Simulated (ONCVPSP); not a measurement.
# Copper: generating and testing an ONCV potential

Aim: build the potential from the settings below, then test how well it stands in for the atom: other configurations, scattering, ghost states and the plane-wave cutoff that it needs.

Method: ONCVPSP 4.0.1.1 (patched build), LDA (Perdew-Wang 92), scalar-relativistic.

## 1. Settings

The settings as typed:

| Quantity | Value |
| --- | --- |
| element | copper (Cu, Z = 29) |
| type | optimised norm-conserving Vanderbilt (ONCV) |
| frozen core | [Ne] |
| valence charge | 19 |
| reference configuration | 3s2 3p6 3d10 4s1 |
| partial waves | 3s+4s: rc 1.10 bohr, ncon 4, nbas 8, qcut 8.3 1/bohr, 2 projectors; 3p: rc 1.05 bohr, ncon 4, nbas 7, qcut 10.7 1/bohr, 3 projectors, debl 1.4 Ha; 3d: rc 1.35 bohr, ncon 3, nbas 8, qcut 10.3 1/bohr, 2 projectors, debl 1.5 Ha; f scattering state at 0.04 Ha: rc 1.00 bohr, ncon 4, nbas 7, qcut 11.2 1/bohr, 3 projectors, debl 0.5 Ha |
| local potential | polynomial inside 0.85 bohr (lpopt 5, dvloc0 -1 Ha) |
| core correction | not asked for |

The nodes and maxima of the atom's own shells, from an earlier all-electron run, set the scale for the radii.

All-electron outer shells of the reference configuration (LDA (PZ), scalar-relativistic, ld1.x):

| shell | level (eV) | outermost node (bohr) | outermost maximum (bohr) |
| --- | --- | --- | --- |
| 2p | -916.44 | – | 0.16 |
| 3s | -114.15 | 0.29 | 0.61 |
| 3p | -72.03 | 0.26 | 0.62 |
| 3d | -5.32 | – | 0.60 |
| 4s | -4.87 | 0.89 | 2.24 |
| 4p | -0.79 | 0.98 | 3.52 |

## 2. Generating the potential

Input file Cu.dat:

```
# ATOM AND REFERENCE CONFIGURATION
# atsym  z   nc   nv     iexc    psfile
  Cu 29.00    3    4  -001012      upf
#
#   n    l    f
    1    0    2.00
    2    0    2.00
    2    1    6.00
    3    0    2.00
    3    1    6.00
    3    2   10.00
    4    0    1.00
#
# PSEUDOPOTENTIAL AND OPTIMIZATION
# lmax
    3
#
#   l,   rc,      ep,       ncon, nbas, qcut
    0    1.10    0.00    4    8    8.30
    1    1.05    0.00    4    7   10.70
    2    1.35    0.00    3    8   10.30
    3    1.00    0.04    4    7   11.20
#
# LOCAL POTENTIAL
# lloc, lpopt,  rc(5),   dvloc0
    4    5    0.85   -1.00
#
# VANDERBILT-KLEINMAN-BYLANDER PROJECTORs
# l, nproj, debl
    0    2    1.80
    1    3    1.40
    2    2    1.50
    3    3    0.50
#
# MODEL CORE CHARGE
# icmod, fcfact, rcfact
    0    0.00    0.00
#
# LOG DERIVATIVE ANALYSIS
# epsh1, epsh2, depsh
   -6.00    5.00    0.04
#
# OUTPUT GRID
# rlmax, drl
    6.00    0.01
#
# TEST CONFIGURATIONS
# ncnf
    4
# nvcnf
#   n    l    f
    4
    3    0    2.00
    3    1    6.00
    3    2   10.00
    4    0    0.00
#
    4
    3    0    2.00
    3    1    6.00
    3    2    9.00
    4    0    0.00
#
    4
    3    0    2.00
    3    1    6.00
    3    2    8.00
    4    0    0.00
#
    4
    3    0    2.00
    3    1    6.00
    3    2   10.00
    4    0    0.50
#
```

Command:

```bash
$ oncvpsp.x < Cu.dat > Cu.out
```

What the program wrote to Cu.out (without the consistency checks and plot data):

```text
ONCVPSP  (Optimized Norm-Conservinng Vanderbilt PSeudopotential)
scalar-relativistic version 4.0.1.1, modified

#   n    l    f        energy (Ha)
    1    0    2.00    -3.2461996E+02
    2    0    2.00    -3.8968717E+01
    2    1    6.00    -3.3678021E+01
    3    0    2.00    -4.1949477E+00
    3    1    6.00    -2.6471307E+00
    3    2   10.00    -1.9566612E-01
    4    0    1.00    -1.7853985E-01

Reference configufation results
  iterations    39
  all-electron total energy (Ha)   -1.65226354D+03

Begin loop to  construct optimized pseudo wave functions
and semi-local pseudopoentials for all angular momenta

Calculating optimized projector #   1

 for l=   0

    Fraction of norm inside rc  0.914053
    Optimizing pswf for qcut=   8.31 a_B^-1,  ecut=  34.54 Ha
    Residual kinetic energy error=  5.11D-04 Ha

    Energy error per electron        Cutoff
         Ha          eV             Ha
         0.01000     0.27211       15.29
         0.00100     0.02721       31.22
         0.00010     0.00272      122.77
         0.00001     0.00027      154.55

Calculating optimized projector #   2

 for l=   0

    Fraction of norm inside rc  0.026018
    Optimizing pswf for qcut=   8.31 a_B^-1,  ecut=  34.54 Ha
    Residual kinetic energy error=  1.45D-04 Ha

    Energy error per electron        Cutoff
         Ha          eV             Ha
         0.01000     0.27211        8.86
         0.00100     0.02721       25.07
         0.00010     0.00272       36.51
         0.00001     0.00027      107.05

WARNING wellstate: negative energy specified for n= 4 l=  1
WARNING scattering state with energy  0.25000000
WARNING will be used for the first projector

   Wellstate for l =  1  n =  4
     eigenvalue =   0.2500
     asymptotic potential =   0.7500
     half-point radius =  3.4154

   Wellstate for l =  1  n =  5
     eigenvalue =   1.6500
     asymptotic potential =   2.1500
     half-point radius =  3.2707

Calculating optimized projector #   1

 for l=   1

    Fraction of norm inside rc  0.845931
    Optimizing pswf for qcut=  10.71 a_B^-1,  ecut=  57.35 Ha
    Residual kinetic energy error=  2.02D-05 Ha

    Energy error per electron        Cutoff
         Ha          eV             Ha
         0.01000     0.27211       35.90
         0.00100     0.02721       45.03
         0.00010     0.00272       52.47
         0.00001     0.00027       68.75

Calculating optimized projector #   2

 for l=   1

    Fraction of norm inside rc  0.035675
    Optimizing pswf for qcut=  10.71 a_B^-1,  ecut=  57.35 Ha
    Residual kinetic energy error=  2.24D-06 Ha

    Energy error per electron        Cutoff
         Ha          eV             Ha
         0.01000     0.27211       25.75
         0.00100     0.02721       36.76
         0.00010     0.00272       45.49
         0.00001     0.00027       52.96

Calculating optimized projector #   3

 for l=   1

    Fraction of norm inside rc  0.035589
    Optimizing pswf for qcut=  10.71 a_B^-1,  ecut=  57.35 Ha
    Residual kinetic energy error=  3.13D-06 Ha

    Energy error per electron        Cutoff
         Ha          eV             Ha
         0.01000     0.27211       27.44
         0.00100     0.02721       38.07
         0.00010     0.00272       46.62
         0.00001     0.00027       53.89

   Wellstate for l =  2  n =  4
     eigenvalue =   1.3043
     asymptotic potential =   1.8043
     half-point radius =  2.5933

Calculating optimized projector #   1

 for l=   2

    Fraction of norm inside rc  0.766745
    Optimizing pswf for qcut=  10.31 a_B^-1,  ecut=  53.17 Ha
    Residual kinetic energy error=  5.25D-05 Ha

    Energy error per electron        Cutoff
         Ha          eV             Ha
         0.01000     0.27211       39.47
         0.00100     0.02721       45.81
         0.00010     0.00272       51.90
         0.00001     0.00027      185.82

Calculating optimized projector #   2

 for l=   2

    Fraction of norm inside rc  0.134393
    Optimizing pswf for qcut=  10.31 a_B^-1,  ecut=  53.17 Ha
    Residual kinetic energy error=  8.51D-05 Ha

    Energy error per electron        Cutoff
         Ha          eV             Ha
         0.01000     0.27211       39.41
         0.00100     0.02721       46.64
         0.00010     0.00272       53.18
         0.00001     0.00027      120.36

   Wellstate for l =  3  n =  4
     eigenvalue =   0.0400
     asymptotic potential =   0.5400
     half-point radius = 63.7032

   Wellstate for l =  3  n =  5
     eigenvalue =   0.5400
     asymptotic potential =   1.0400
     half-point radius = 10.6892

   Wellstate for l =  3  n =  6
     eigenvalue =   1.0400
     asymptotic potential =   1.5400
     half-point radius =  8.9019

Calculating optimized projector #   1

 for l=   3

    Fraction of norm inside rc  0.000000
    Optimizing pswf for qcut=  11.19 a_B^-1,  ecut=  62.64 Ha
    Residual kinetic energy error=  4.09D-06 Ha

    Energy error per electron        Cutoff
         Ha          eV             Ha
         0.01000     0.27211        0.00
         0.00100     0.02721        0.04
         0.00010     0.00272        0.11
         0.00001     0.00027        0.43

Calculating optimized projector #   2

 for l=   3

    Fraction of norm inside rc  0.000060
    Optimizing pswf for qcut=  11.19 a_B^-1,  ecut=  62.64 Ha
    Residual kinetic energy error=  1.07D-06 Ha

    Energy error per electron        Cutoff
         Ha          eV             Ha
         0.01000     0.27211        1.15
         0.00100     0.02721        2.65
         0.00010     0.00272        8.87
         0.00001     0.00027       28.45

Calculating optimized projector #   3

 for l=   3

    Fraction of norm inside rc  0.000446
    Optimizing pswf for qcut=  11.19 a_B^-1,  ecut=  62.64 Ha
    Residual kinetic energy error=  2.91D-06 Ha

    Energy error per electron        Cutoff
         Ha          eV             Ha
         0.01000     0.27211        2.68
         0.00100     0.02721        8.03
         0.00010     0.00272       23.97
         0.00001     0.00027       48.62

Construct Vanderbilt / Kleinmman-Bylander projectors

B matrix Hermiticity error, ll=   0
   1   2    4.3252E-04

  Orthonormal projector coefficients  1.5667E+01  3.2601E+00

B matrix Hermiticity error, ll=   1
   1   2    3.4406E-04
   1   3   -5.3356E-04
   2   3    5.0112E-05

  Orthonormal projector coefficients  1.3847E+01  4.2416E+00  7.1715E-01

B matrix Hermiticity error, ll=   2
   1   2    2.1503E-04

  Orthonormal projector coefficients -5.9858E+00 -3.2232E+00

B matrix Hermiticity error, ll=   3
   1   2    3.5963E-11
   1   3   -2.0763E-10
   2   3    1.9362E-08

  Orthonormal projector coefficients -2.1836E+02 -6.2252E+01 -1.7597E+00

Pseudoatom total energy -190.676748

Diagnostic tests using Vanderbilt-Kleinman-Bylander pseudopotentials
  1 or more projectors used as specified by nproj input data

   l    rcore       rmatch      e in        delta e   norm test  slope test

   0   1.1036626   1.1371722  -4.1949477   0.0000035   1.0002320   1.0002257
   0   1.1036626   1.1371722  -0.1785398   0.0000072   1.0000687   1.0000577

   1   1.0520890   1.0840327  -2.6471307   0.0000023   1.0002025   1.0002313
   1   1.0520890   1.0840327   0.2500000   0.0000745   1.0004461   1.0004461
   1   1.0520890   1.0840327   1.6500000   0.0001327   1.0004936   1.0004936

   2   1.3525947   1.3936624  -0.1956661  -0.0000999   1.0000565   0.9999107
   2   1.3525947   1.3936624   1.3043339  -0.0000196   1.0003436   1.0003436

   3   1.0029254   1.0333764   0.0400000   0.0001321   1.0000874   1.0000874
   3   1.0029254   1.0333764   0.5400000   0.0001491   1.0000989   1.0000989
   3   1.0029254   1.0333764   1.0400000   0.0001679   1.0001125   1.0001125

 Testing for bound ghosts
   n   l    E NL Schr. Eq   E Basis Diag.   E Cutoff

   1   0       -4.194944       -4.194934    216.44
   2   0       -0.178533        0.112476    216.44

   2   1       -2.647128       -2.646953    273.96

   3   2       -0.195766       -0.190608    188.36

       3                      -18.617233    381.45  WARNING - GHOST(-)

 Testing for highly-localized positive-energy ghosts
       l    <radius>/rc     E Basis Diag.   E Cutoff

       3        0.556598        9.501210    381.45  WARNING - GHOST(+)

       3        0.809371      164.369051    381.45  WARNING - GHOST(+)

Test configuration 0

   n   l     f        eae           eps        diff
   1   0  2.0000 -324.61996195
   2   0  2.0000  -38.96871653
   2   1  6.0000  -33.67802090
   3   0  2.0000   -4.19494765   -4.19494416    3.49D-06
   3   1  6.0000   -2.64713068   -2.64712840    2.27D-06
   3   2 10.0000   -0.19566612   -0.19576601   -9.99D-05
   4   0  1.0000   -0.17853985   -0.17853262    7.23D-06

    Total energies and differences
      AE_ref= -1.65226354D+03  AE_tst= -1.65226354D+03  dif=  0.00D+00
      PS_ref= -1.90676748D+02  PS_tst= -1.90676748D+02  dif=  2.84D-13
      PSP excitation error= -2.84D-13

Test configuration 1

   n   l     f        eae           eps        diff
   1   0  2.0000 -324.93950587
   2   0  2.0000  -39.27851046
   2   1  6.0000  -33.98869132
   3   0  2.0000   -4.51415194   -4.51396268    1.89D-04
   3   1  6.0000   -2.96742625   -2.96690747    5.19D-04
   3   2 10.0000   -0.51474213   -0.51518231   -4.40D-04

    Total energies and differences
      AE_ref= -1.65226354D+03  AE_tst= -1.65195377D+03  dif=  3.10D-01
      PS_ref= -1.90676748D+02  PS_tst= -1.90367204D+02  dif=  3.10D-01
      PSP excitation error=  2.19D-04

Test configuration 2

   n   l     f        eae           eps        diff
   1   0  2.0000 -325.56606652
   2   0  2.0000  -39.91728589
   2   1  6.0000  -34.62600406
   3   0  2.0000   -5.13741963   -5.13718601    2.34D-04
   3   1  6.0000   -3.58579148   -3.58567500    1.16D-04
   3   2  9.0000   -1.10195248   -1.10116787    7.85D-04

    Total energies and differences
      AE_ref= -1.65226354D+03  AE_tst= -1.65115671D+03  dif=  1.11D+00
      PS_ref= -1.90676748D+02  PS_tst= -1.89569931D+02  dif=  1.11D+00
      PSP excitation error=  1.31D-05

Test configuration 3

psatom: WARNING lschvkbb convergence error n,l,iter=   3   2   3
ea(ii),et,emin,emax -1.957660E-01 -2.153426E-01 -2.153426E-01 -2.153426E-01
run_config: WARNING for fully non-local PS atom, stg. 1
 WARNING no output for configuration 4

Test configuration 4

   n   l     f        eae           eps        diff
   1   0  2.0000 -324.77185203
   2   0  2.0000  -39.11635318
   2   1  6.0000  -33.82604311
   3   0  2.0000   -4.34683201   -4.34672301    1.09D-04
   3   1  6.0000   -2.79953617   -2.79928736    2.49D-04
   3   2 10.0000   -0.34780637   -0.34805369   -2.47D-04
   4   0  0.5000   -0.30830996   -0.30813200    1.78D-04

    Total energies and differences
      AE_ref= -1.65226354D+03  AE_tst= -1.65214225D+03  dif=  1.21D-01
      PS_ref= -1.90676748D+02  PS_tst= -1.90555544D+02  dif=  1.21D-01
      PSP excitation error=  7.77D-05
```

It took 8.3 s on 1 thread of Neoverse-N1, shared host.

The projector energies used in the p channel were -2.647, 0.250, 1.650 Ha; the program set a typed value aside.

Partial waves on a coarse radial grid (AE all-electron, PS pseudo):

| r (bohr) | 3s AE | 3s PS |
| --- | --- | --- |
| 0.068 | -0.0035 | 0.2025 |
| 0.135 | -0.6531 | 0.3960 |
| 0.202 | -0.6024 | 0.5787 |
| 0.270 | -0.1461 | 0.7485 |
| 0.338 | 0.3861 | 0.8978 |
| 0.405 | 0.8191 | 1.0193 |
| 0.473 | 1.1147 | 1.1113 |
| 0.540 | 1.2704 | 1.1675 |
| 0.608 | 1.3207 | 1.1896 |
| 0.675 | 1.2948 | 1.1787 |
| 0.742 | 1.2215 | 1.1391 |
| 0.810 | 1.1197 | 1.0730 |
| 0.878 | 1.0056 | 0.9855 |
| 0.945 | 0.8910 | 0.8852 |
| 1.013 | 0.7789 | 0.7780 |
| 1.080 | 0.6760 | 0.6759 |
| 1.148 | 0.5812 | 0.5811 |
| 1.215 | 0.4979 | 0.4978 |
| 1.283 | 0.4235 | 0.4234 |
| 1.350 | 0.3597 | 0.3596 |
| 1.418 | 0.3037 | 0.3036 |
| 1.485 | 0.2563 | 0.2562 |
| 1.553 | 0.2152 | 0.2151 |
| 1.620 | 0.1809 | 0.1808 |
| 1.688 | 0.1513 | 0.1512 |
| 1.755 | 0.1267 | 0.1267 |

## 3. Transferability, from the output's test configurations

1 test gave no usable energy difference (3s2 3p6 3d8 4s0).

Excitation and ionisation energies from 3s2 3p6 3d10 4s1, with the error of the potential.

```csv
valence configuration,charge,ΔE all-electron (eV),error AE − PS (meV)
3s2 3p6 3d10 4s0,+1,8.429,+6.0
3s2 3p6 3d9 4s0,+2,30.118,+0.4
3s2 3p6 3d10 4s0.5,+0.5,3.300,+2.1
```

## 4. Logarithmic derivatives

Taken from the files of the generation run. The phase is arctan(r·R′/R) of the radial function R, unwrapped, with energies in Ha. A pole is an energy at which the radial function vanishes at the test radius. The pseudo phase is shifted by a multiple of π to meet the all-electron one at the reference energy. Levels narrower than the energy grid can be missing from the poles. The last column is the largest difference on the grid between −0.5 and +0.5 Ha.

| channel | radius (bohr) | reference (Ha) | poles AE | poles PS | window around the reference with phases within 0.05 rad (Ha) | largest difference near zero (rad) |
| --- | --- | --- | --- | --- | --- | --- |
| s | 1.12 | -0.18 | -3.02 | -3.02 | the whole range | 0.000 |
| p | 1.06 | -2.65 | -0.94 | -0.94 | the whole range | 0.000 |
| d | 1.37 | -0.20 | 0.50 | 0.50 | the whole range | 0.000 |
| f | 1.01 | 0.04 | none | none | the whole range | 0.000 |

Phases (rad) along the scan:

| E (Ha) | d AE | d PS | p AE | p PS |
| --- | --- | --- | --- | --- |
| -5.96 | 1.308 | 1.308 | 0.929 | 0.929 |
| -5.40 | 1.292 | 1.292 | 0.779 | 0.779 |
| -4.84 | 1.272 | 1.271 | 0.520 | 0.520 |
| -4.28 | 1.246 | 1.246 | 0.060 | 0.060 |
| -3.72 | 1.214 | 1.214 | -0.543 | -0.543 |
| -3.16 | 1.170 | 1.170 | -0.993 | -0.993 |
| -2.60 | 1.106 | 1.105 | -1.248 | -1.248 |
| -2.04 | 1.000 | 1.000 | -1.400 | -1.400 |
| -1.48 | 0.786 | 0.786 | -1.500 | -1.500 |
| -0.92 | 0.197 | 0.196 | -1.573 | -1.573 |
| -0.36 | -0.916 | -0.917 | -1.632 | -1.632 |
| 0.20 | -1.435 | -1.435 | -1.684 | -1.684 |
| 0.76 | -1.657 | -1.657 | -1.732 | -1.732 |
| 1.32 | -1.813 | -1.813 | -1.780 | -1.780 |
| 1.88 | -1.977 | -1.977 | -1.831 | -1.831 |
| 2.44 | -2.212 | -2.212 | -1.888 | -1.888 |
| 3.00 | -2.634 | -2.633 | -1.956 | -1.956 |
| 3.56 | -3.314 | -3.312 | -2.042 | -2.042 |
| 4.12 | -3.887 | -3.884 | -2.156 | -2.156 |
| 4.68 | -4.191 | -4.188 | -2.317 | -2.317 |

## 5. Convergence and ghost test

Read off the output, the cutoffs (Ha) at which the residual kinetic energy of the hardest occupied pseudo-wave falls to 1 and 0.1 mHa per electron: 46 Ha and 123 Ha.

The program's own ghost test: GHOST(-) flagged for f at -506.6 eV; GHOST(+) flagged for f at 258.5 eV, f at 4472.7 eV.

Cutoff (Ha) at which the first wave of each channel reaches a given error (Ha per electron):

| error | s | p | d | f |
| --- | --- | --- | --- | --- |
| 1.0e-02 | 15.3 | 35.9 | 39.5 | 0.0 |
| 3.2e-03 | 26.2 | 40.8 | 42.8 | 0.0 |
| 1.0e-03 | 31.2 | 45.0 | 45.8 | 0.0 |
| 3.2e-04 | 49.3 | 48.8 | 48.5 | 0.1 |
| 1.0e-04 | 122.8 | 52.5 | 51.9 | 0.1 |
| 3.2e-05 | 141.6 | 55.9 | 79.9 | 0.2 |
| 1.0e-05 | 154.6 | 68.7 | 185.8 | 0.4 |

## 6. What came out

| quantity | value |
| --- | --- |
| cutoffs for 1 and 0.1 mHa per electron, occupied waves | 46 Ha and 123 Ha |
| bound ghosts | f at -506.60 eV |
| GHOST(+) flags | f at 259 eV, f at 4473 eV |
| largest test error (AE − PS) | +6.0 meV, for 3s2 3p6 3d10 4s0 (1 test unsolved) |
| largest phase difference near zero energy, channels read | 0.000 rad |
| projector energies reset by the program | p: -2.647, 0.250, 1.650 Ha |

In words: It has a bound ghost (f), a state that the atom doesn't have, and that rules the file out. By total energies transferability is good where solved: the largest error is 6.0 meV on 8.4 eV, for 3s2 3p6 3d10 4s0. Atomic tests can pass in spite of a ghost, since they solve only for the levels asked. Of the tests 1 gave no usable energy difference, which is a warning in itself. It counts as hard, with 46 Ha needed at the looser tolerance. The tighter tolerance needs 123 Ha, and converged work needs a cutoff nearer that. Near zero energy the phases of the channels with partial waves agree within 0.001 rad. The program also flags highly localised states, GHOST(+) (f).
